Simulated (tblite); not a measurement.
**GFN2-xTB run of CH6GeS (Ge(SMe)H3)**

Aim: the electronic atomisation energy of CH6GeS (Ge(SMe)H3) at GFN2-xTB, from 5 runs. 

Program for the calculation: tblite 0.8.0.

20 further runs of the same task are left out: 20 set aside as unsound or not needed.

**1. Starting point**

CH6GeS has 9 atoms, charge 0, and is taken as a singlet. As SMILES, `[H][Ge]([H])([H])[S]C`. Geometry: optimised at GFN2-xTB.

Bond lengths: Ge1–S2 2.197 Å, S2–C3 1.828 Å, C3–H4 1.086 Å, C3–H5 1.085 Å, C3–H6 1.086 Å, Ge1–H7 1.505 Å, Ge1–H8 1.492 Å, Ge1–H9 1.505 Å. Some angles: Ge1–S2–C3 98.8°, S2–Ge1–H7 110.6°, S2–Ge1–H8 108.5°, S2–Ge1–H9 110.7°, S2–C3–H4 110.0°, S2–C3–H5 106.4°, S2–C3–H6 110.0°, H7–Ge1–H8 109.9°, H7–Ge1–H9 107.2°, H8–Ge1–H9 109.9°.

**2. Vibrational wavenumbers at GFN2-xTB**

File molecule.xyz:

```xyz
9

Ge    -0.385496     0.840755    -1.193707
S     -0.476727     0.784037     1.000613
C      0.366365    -0.814266     1.275230
H     -0.196418    -1.617024     0.807063
H      0.397443    -0.962782     2.349108
H      1.376828    -0.775099     0.877979
H      1.041993     0.792277    -1.666861
H     -1.033390     2.100829    -1.662427
H     -1.090598    -0.348727    -1.787007
```

File job.py:

```python
"""GFN2-xTB harmonic vibrations"""
import json
import numpy as np
from tblite.interface import Calculator
from tblite.interface import symbols_to_numbers
from ase.data import atomic_masses

symbols = list(map(str, np.loadtxt("molecule.xyz", skiprows=2, usecols=0, dtype=str, ndmin=1)))
numbers = np.array(symbols_to_numbers(symbols))
positions = np.loadtxt("molecule.xyz", skiprows=2, usecols=(1, 2, 3), ndmin=2) / 0.529177210903

calculator = Calculator("GFN2-xTB", numbers, positions, charge=0, uhf=0)
calculator.set("verbosity", 0)
calculator.set("accuracy", 0.01)
result = calculator.singlepoint()
h = 0.005  # bohr
n = positions.size
H, D = np.zeros((n, n)), np.zeros((n, 3))
for a in range(n):
    g, d = [], []
    for sign in (1, -1):
        x = positions.ravel().copy()
        x[a] += sign * h
        calculator.update(x.reshape(-1, 3))
        y = calculator.singlepoint()
        g.append(y.get('gradient').ravel())
        d.append(y.get('dipole'))
    H[a], D[a] = (g[0] - g[1]) / (2 * h), (d[0] - d[1]) / (2 * h)
mass = np.repeat(atomic_masses[numbers], 3)
H = (H + H.T) / 2 / np.sqrt(np.outer(mass, mass))
# project out translations and rotations
com = positions - atomic_masses[numbers] @ positions / atomic_masses[numbers].sum()
T = [np.tile(v, len(numbers)) for v in np.eye(3)] + [np.cross(com, v).ravel() for v in np.eye(3)]
U, sv, _ = np.linalg.svd((np.array(T) * np.sqrt(mass)).T)
Q = U[:, (sv > 1e-3 * sv.max()).sum():]
w, V = np.linalg.eigh(Q.T @ H @ Q)
freq = np.sign(w) * np.sqrt(np.abs(w)) * 5140.487
inten = (((Q @ V).T / np.sqrt(mass)) @ D) ** 2
inten = inten.sum(axis=1) * 974.88
print(f"E = {result.get('energy'):.8f} Eh, max gradient {np.abs(result.get('gradient')).max():.2e} Eh/bohr")
print("mode   frequency/cm^-1   IR/(km/mol)")
for i, (v, s) in enumerate(zip(freq, inten), 1):
    print(f"{i:4d} {v:14.2f} {s:14.3f}")
zpe = freq[freq > 0].sum() / 2 / 219474.63
print(f"imaginary modes: {(freq < -10).sum()}, zero-point energy {zpe:.6f} Eh = {zpe * 2625.4996:.4f} kJ/mol")
out = {k: np.asarray(result.get(k)).tolist() for k in ("energy", "gradient", "charges", "dipole", "orbital-energies", "orbital-occupations")}
out.update(symbols=symbols, positions=(positions * 0.529177210903).tolist(), frequencies=freq.tolist(), intensities=inten.tolist(), zpe=zpe)
json.dump(out, open("results.json", "w"))
```

Started as:

```console
$ python job.py
```

What it wrote:

```text
E = -10.38112563 Eh, max gradient 2.58e-05 Eh/bohr
mode   frequency/cm^-1   IR/(km/mol)
   1         106.17          0.412
   2         116.00          0.097
   3         158.74          0.504
   4         398.38         29.280
   5         488.55         67.836
   6         501.68         64.668
   7         708.83          1.444
   8         750.16        547.348
   9         815.55        126.913
  10         849.94        151.604
  11         942.61          0.230
  12         954.61          5.229
  13        1320.39          1.198
  14        1446.05          5.108
  15        1455.89          7.903
  16        1918.71        122.995
  17        1984.59        475.584
  18        2072.64        386.670
  19        3014.89          3.853
  20        3019.64          9.238
  21        3061.04          2.681
imaginary modes: 0, zero-point energy 0.059426 Eh = 156.0233 kJ/mol
```

Wall time 0.87 s (1 thread of Intel Xeon at 2.50GHz (Skylake/Cascade Lake), shared host).

**3. The C atom: a single-point energy at GFN2-xTB**

File start.xyz:

```xyz
1

C      0.000000     0.000000     0.000000
```

File job.py:

```python
"""GFN2-xTB single point with ASE"""
import json
import numpy as np
from ase.io import read
from tblite.ase import TBLite
from ase.units import kJ, mol as mol_
from ase.units import Debye

molecule = read("start.xyz")
start = molecule.get_positions()

molecule.calc = TBLite(
    method="GFN2-xTB",
    charge=0,
    multiplicity=3,
    accuracy=0.1,
    spin_polarization=1.0,
)
print(f"Potential energy: {molecule.get_potential_energy() / (kJ / mol_):.6f} kJ/mol")
print(f"Dipole: {np.linalg.norm(molecule.get_dipole_moment()) / Debye:.4f} D")
for a, q in zip(molecule, molecule.get_charges()):
    print(f"{a.symbol}{a.index + 1} {q:+.4f}")
json.dump(dict(energy=molecule.get_potential_energy(), forces=molecule.get_forces().tolist(), dipole=molecule.get_dipole_moment().tolist(), charges=molecule.get_charges().tolist(),
               symbols=molecule.get_chemical_symbols(), start=start.tolist(), final=molecule.positions.tolist()), open("results.json", "w"))
```

Run the same way, it converges to -1.83865 Eh (log not shown).

**4. The Ge atom: the energy at GFN2-xTB**

File job.py:

```python
import json
import numpy as np
from ase import Atom, Atoms
from tblite.ase import TBLite
from ase.units import kJ, mol as mol_
from ase.units import Debye

system = Atoms([
    Atom("Ge", (0.000000, 0.000000, 0.000000)),
])
start = system.get_positions()

system.calc = TBLite(
    method="GFN2-xTB",
    multiplicity=3,
    accuracy=0.1,
    spin_polarization=1.0,
)
print(f"Potential energy: {system.get_potential_energy() / (kJ / mol_):.6f} kJ/mol")
print(f"Dipole: {np.linalg.norm(system.get_dipole_moment()) / Debye:.4f} D")
print("Charges:", np.round(system.get_charges(), 4))
json.dump(dict(energy=system.get_potential_energy(), forces=system.get_forces().tolist(), dipole=system.get_dipole_moment().tolist(), charges=system.get_charges().tolist(),
               symbols=system.get_chemical_symbols(), start=start.tolist(), final=system.positions.tolist()), open("results.json", "w"))
```

Run the same way, it converges to -1.83519 Eh (log not shown).

**5. The H atom: a single-point energy at GFN2-xTB**

File run.py:

```python
import json
import numpy as np
from tblite.interface import Calculator

symbols = ["H"]
numbers = np.array([1])
positions = np.array([
    [0.000000, 0.000000, 0.000000],
]) / 0.52917721

tb = Calculator("GFN2-xTB", numbers, positions, charge=0, uhf=1)
tb.set("accuracy", 0.1)
tb.add("spin-polarization", 1.0)
res = tb.singlepoint()

print(f"Total energy: {res.get('energy') * 27.211386:.8f} eV")
eps = np.atleast_2d(res.get("orbital-energies")) * 27.211386
occ = np.atleast_2d(res.get("orbital-occupations"))
filled = occ.sum(axis=0) if eps.shape[0] == 1 else occ[0]
homo = np.nonzero(filled > 0.5)[0].max()
print(f"HOMO {eps[0, homo]:.4f} eV")
if homo + 1 < eps.shape[1]:
    print(f"LUMO {eps[0, homo + 1]:.4f} eV, gap {eps[0, homo + 1] - eps[0, homo]:.4f} eV")
mu = res.get("dipole") * 2.541746
print(f"Dipole moment: {np.linalg.norm(mu):.4f} D, components " + " ".join(f"{c:.4f}" for c in mu))
q = res.get("charges")
print("Charges:", " ".join(f"{s}{i + 1}={c:+.4f}" for i, (s, c) in enumerate(zip(symbols, q))))
out = {k: np.asarray(res.get(k)).tolist() for k in ("energy", "gradient", "charges", "dipole", "orbital-energies", "orbital-occupations")}
out.update(symbols=symbols, positions=(positions * 0.529177210903).tolist())
json.dump(out, open("results.json", "w"))
```

Run the same way, it converges to -0.42930 Eh (log not shown).

**6. The S atom: a single-point energy at GFN2-xTB**

File geom.xyz:

```xyz
1

S      0.000000     0.000000     0.000000
```

File run.py:

```python
"""GFN2-xTB single point with ASE"""
import json
import numpy as np
from ase.io import read
from tblite.ase import TBLite
from ase.units import Hartree
from ase.units import Debye

molecule = read("geom.xyz")
start = molecule.get_positions()

molecule.calc = TBLite(
    method="GFN2-xTB",
    multiplicity=3,
    accuracy=0.1,
    spin_polarization=1.0,
    verbosity=0,
)
print(f"Potential energy: {molecule.get_potential_energy() / Hartree:.6f} Eh")
print(f"Dipole: {np.linalg.norm(molecule.get_dipole_moment()) / Debye:.4f} D")
print("Charges:", np.round(molecule.get_charges(), 4))
json.dump(dict(energy=molecule.get_potential_energy(), forces=molecule.get_forces().tolist(), dipole=molecule.get_dipole_moment().tolist(), charges=molecule.get_charges().tolist(),
               symbols=molecule.get_chemical_symbols(), start=start.tolist(), final=molecule.positions.tolist()), open("results.json", "w"))
```

Run the same way, it converges to -3.17746 Eh (log not shown).

**7. Results**

At GFN2-xTB:

| quantity | value |
| --- | --- |
| molecule: total energy | -10.38113 Eh |
| molecule: dipole moment | 2.08 D |
| molecule: HOMO energy | -10.13 eV |
| molecule: LUMO energy | -5.56 eV |
| molecule: HOMO–LUMO gap | 4.57 eV |
| molecule: largest force on an atom | 0.002 eV/Å |
| molecule: lowest harmonic wavenumber | 106 cm⁻¹ |
| molecule: highest harmonic wavenumber | 3061 cm⁻¹ |
| molecule: zero-point energy | 156.0 kJ/mol |
| C atom: total energy | -1.83865 Eh |
| C atom: dipole moment | 0.00 D |
| C atom: largest force on an atom | 0.000 eV/Å |
| Ge atom: total energy | -1.83519 Eh |
| Ge atom: dipole moment | 0.00 D |
| Ge atom: largest force on an atom | 0.000 eV/Å |
| H atom: total energy | -0.42930 Eh |
| H atom: dipole moment | 0.00 D |
| H atom: HOMO energy (as the program lists it) | -12.66 eV |
| H atom: largest force on an atom | 0.000 eV/Å |
| S atom: total energy | -3.17746 Eh |
| S atom: dipole moment | 0.00 D |
| S atom: largest force on an atom | 0.000 eV/Å |
| electronic atomisation energy | 25.961 eV |

What this shows: Taking the molecule apart into free atoms costs 25.96 eV (599 kcal/mol), before zero-point energy and without spin-orbit coupling. Tight-binding and semi-empirical models aren't fitted to free atoms, so this value can be far from the true one. All 21 modes (molecule) are real, so the shape is a minimum at this level.
